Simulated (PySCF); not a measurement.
# C3H4BF4N: a tour of settings, part 2 of 2

PySCF 2.14.0. Atoms count from 0.

## 6. Indirect couplings: PBE0/pcseg-1

What the job is given:

```
{"job": {"kind": "j", "xc": "PBE0", "basis": "pcseg-1", "scf": {"max_cycle": 62}}, "charge": 0, "multiplicity": 1}
F      2.946229     1.230112    -0.013919
B      2.683295    -0.063191    -0.293565
N      1.234320    -0.178837    -0.078134
C      0.160710    -0.014328     0.165966
C     -1.190443     0.164648     0.452073
C     -2.038696    -0.111707    -0.738422
F     -1.752683     0.659507    -1.734923
F     -1.917279    -1.335281    -1.144279
F     -3.290870     0.074305    -0.454498
H      2.847991    -0.321594    -1.405302
H      3.160059    -0.787432     0.468291
H     -1.494952    -0.487328     1.233836
H     -1.351938     1.171597     0.750269
```

With the program's defaults for keys left out, this is: PBE0/pcseg-1 indirect spin-spin coupling, non-relativistic, gas phase.

The log of the run:

```text
final grid: 123728 points
cycle   1  E = -594.7800002800  dE =  2.000e+00  |g| = 9.543e-01  |ddm| = 3.739e+00
cycle   2  E = -594.4844383938  dE =  2.956e-01  |g| = 1.596e+00  |ddm| = 2.100e+00
cycle   3  E = -594.9514697132  dE = -4.670e-01  |g| = 2.407e-01  |ddm| = 1.405e+00
cycle   4  E = -594.9614723625  dE = -1.000e-02  |g| = 1.042e-01  |ddm| = 2.121e-01
cycle   5  E = -594.9635671168  dE = -2.095e-03  |g| = 2.515e-02  |ddm| = 7.721e-02
cycle   6  E = -594.9636878442  dE = -1.207e-04  |g| = 5.058e-03  |ddm| = 2.270e-02
cycle   7  E = -594.9636917222  dE = -3.878e-06  |g| = 1.400e-03  |ddm| = 4.663e-03
cycle   8  E = -594.9636920671  dE = -3.449e-07  |g| = 2.467e-04  |ddm| = 1.391e-03
cycle   9  E = -594.9636920823  dE = -1.519e-08  |g| = 5.984e-05  |ddm| = 3.419e-04
cycle  10  E = -594.9636920832  dE = -8.959e-10  |g| = 1.779e-05  |ddm| = 7.506e-05
converged SCF energy = -594.9636920832

Indirect spin-spin couplings (Hz)
  i      j    bonds     total        FC       PSO       DSO        SD
  0 F    1 B    1    -14.283    -8.876    -8.032     0.857     1.768
  0 F    2 N    2    -10.796   -17.382     5.083    -0.069     1.571
  0 F    3 C    3     12.825     7.633     3.798    -0.220     1.614
  0 F    4 C    4     -1.370    -1.354     0.011    -0.099     0.072
  0 F    5 C    5      0.899     0.842     0.007    -0.055     0.104
  0 F    7 F    6     -0.562    -0.019     0.005    -0.500    -0.048
  0 F    8 F    6     -0.580    -0.083     0.053    -0.618     0.067
  0 F    9 H    2     38.232    36.819     3.420    -0.934    -1.073
  0 F   10 H    2     38.990    37.577     3.428    -0.940    -1.074
  0 F   11 H    5      1.579     1.620     0.589    -0.705     0.075
  0 F   12 H    5      6.605     6.208     0.458    -0.036    -0.025
  1 B    2 N    1    -18.350   -18.856     0.784    -0.157    -0.120
  1 B    3 C    2      2.222     2.461    -0.124    -0.196     0.080
  1 B    4 C    3      0.290     0.308     0.029    -0.074     0.026
  1 B    5 C    4     -0.660    -0.659     0.014    -0.022     0.007
  1 B    8 F    5     -0.247    -0.113     0.144    -0.272    -0.006
  1 B    9 H    1    107.142   106.580    -1.159     1.431     0.290
  1 B   10 H    1    107.932   107.380    -1.157     1.427     0.283
  1 B   11 H    4     -1.107    -0.995     0.156    -0.285     0.016
  2 N    9 H    2      1.352     1.344     0.095    -0.087         -
  2 N   10 H    2      1.125     1.117     0.092    -0.085         -
  2 N   11 H    3     -2.802    -2.699    -0.266     0.163         -
  2 N   12 H    3     -2.999    -2.895    -0.269     0.165         -
  3 C    6 F    3     -0.928    -1.051    -0.201     0.237     0.087
  3 C    7 F    3     -0.919    -1.106    -0.124     0.229     0.083
  3 C    8 F    3     16.281    16.246     0.511    -0.271    -0.206
  3 C    9 H    3      9.948     9.785     0.585    -0.422         -
  3 C   10 H    3      9.508     9.367     0.556    -0.415         -
  3 C   11 H    2    -10.219   -10.097    -0.212     0.090         -
  3 C   12 H    2     -9.669    -9.593    -0.202     0.126         -
  4 C    6 F    2     34.051    37.138    -3.999     0.076     0.836
  4 C    7 F    2     34.648    37.776    -4.012     0.081     0.803
  4 C    8 F    2     52.770    56.154    -3.823     0.102     0.338
  4 C    9 H    4     -2.424    -2.346     0.118    -0.197         -
  4 C   10 H    4     -2.588    -2.517     0.106    -0.177         -
  4 C   11 H    1    149.378   147.822     0.311     1.245         -
  4 C   12 H    1    147.427   145.851     0.329     1.247         -
  5 C    6 F    1   -213.109  -188.794   -32.334     1.694     6.324
  5 C    7 F    1   -212.911  -189.744   -31.416     1.693     6.556
  5 C    8 F    1   -211.287  -189.036   -30.698     1.667     6.780
  5 C    9 H    5      5.824     5.835     0.007    -0.018         -
  5 C   10 H    5      3.550     3.580     0.075    -0.106         -
  5 C   11 H    2     -5.642    -5.858    -0.204     0.420         -
  5 C   12 H    2     -5.906    -6.124    -0.201     0.420         -
  6 F    7 F    2    155.843   147.596   -26.788    -0.236    35.272
  6 F    8 F    2    166.327   150.283   -20.335    -0.286    36.665
  6 F   11 H    3     17.987    19.788     0.518    -2.275    -0.045
  6 F   12 H    3      0.609     0.374     0.407     0.167    -0.338
  7 F    8 F    2    169.009   151.273   -19.211    -0.280    37.227
  7 F   10 H    6     -0.171    -0.032     0.169    -0.297    -0.011
  7 F   11 H    3      0.689     0.472     0.409     0.177    -0.369
  7 F   12 H    3     18.859    20.661     0.516    -2.268    -0.051
  8 F    9 H    6      1.077     1.431     0.394    -0.747    -0.001
  8 F   11 H    3     -0.276    -0.037     0.081     0.232    -0.552
  8 F   12 H    3      0.167     0.406     0.070     0.227    -0.535
  9 H   10 H    2    -20.042   -19.616     0.948    -1.374         -
  9 H   11 H    5      4.209     4.557     0.626    -0.974         -
  9 H   12 H    5      0.546     0.879     0.551    -0.884         -
 10 H   11 H    5      7.855     8.021     0.237    -0.403         -
 10 H   12 H    5      0.331     0.640     0.512    -0.821         -
 11 H   12 H    2    -16.230   -16.017     1.760    -1.973         -
```

Run time: 36 s. Hardware: 1 thread of Arm Neoverse V1, shared host; peak memory 0.78 GiB.

All coordinates were scaled by 0.97, so these values belong to a distorted geometry and are kept out of the summary. Its HOMO lies at -7.43 eV, against -5.32 eV in step 3 (BLYP/3-21G), a different level, so the two don't compare directly.

## 7. Results

What follows sums up all 2 parts.

| quantity | value |
| --- | --- |
| 13C shifts against TMS (X3LYP/6-311G**) | 130.7, 121.7, 28.2 ppm |
| 1H shifts against TMS (X3LYP/6-311G**, means over atoms taken as alike) | 3.56, 3.54 ppm |
| 19F shifts against CFCl3 (X3LYP/6-311G**, means over atoms taken as alike) | -83.2, -257.1 ppm |
| 15N shifts against NH3 (X3LYP/6-311G**) | 253.8 ppm |
| shieldings of B (X3LYP/6-311G**) | B1 113.1 ppm |
| potential on the surface of density 0.002 e/bohr³, 1st and 99th percentile | -1.91 V and 2.51 V |
| largest coupling of the table (BLYP/3-21G) | 1J(C,F) C5–F6, -332.6 Hz (mean over like pairs) |
| lowest singlet (PBE0/def2-SVPD) | 4.64 eV (267 nm), f = 0.006 |
| brightest single state of those computed | state 2, 5.33 eV, f = 0.190 |
| lowest triplet | 4.35 eV |
| property runs in this session | 5, of which 0 failed and 2 gave unsound results |

What this shows: Single values in the summary come from the first sound run of each kind (X3LYP/6-311G**; BLYP/3-21G; PBE0/def2-SVPD), which need not be the best level. At X3LYP/6-311G**: Shielding is most anisotropic at N2 (span 482 ppm, paramagnetic term -307 ppm). By nearest atom (X3LYP/6-311G**), the HOMO sits on F0 28 %; H9, H10 about 27 % each and the LUMO on C3 38 %; N2 31 %. The basis of BLYP/3-21G has no polarisation functions, so its couplings are far from converged. In the run at BLYP/3-21G, the largest coupling of the table is C5–F6 (mean over like pairs), -332.6 Hz, of which the Fermi-contact term gives -311.4 Hz. Density functionals describe couplings to fluorine poorly, F–F couplings above all, so those rows are rough. The first singlet state (HOMO→LUMO 0.82, HOMO→LUMO+1 0.17) lies at 4.64 eV and is weak; of the 6 states computed, the strongest absorption comes from state 2 at 5.33 eV. The lowest triplet lies 0.29 eV below the lowest singlet (triplets in Tamm-Dancoff, singlets in full TDDFT). Couplings from bases without tight functions are rough.
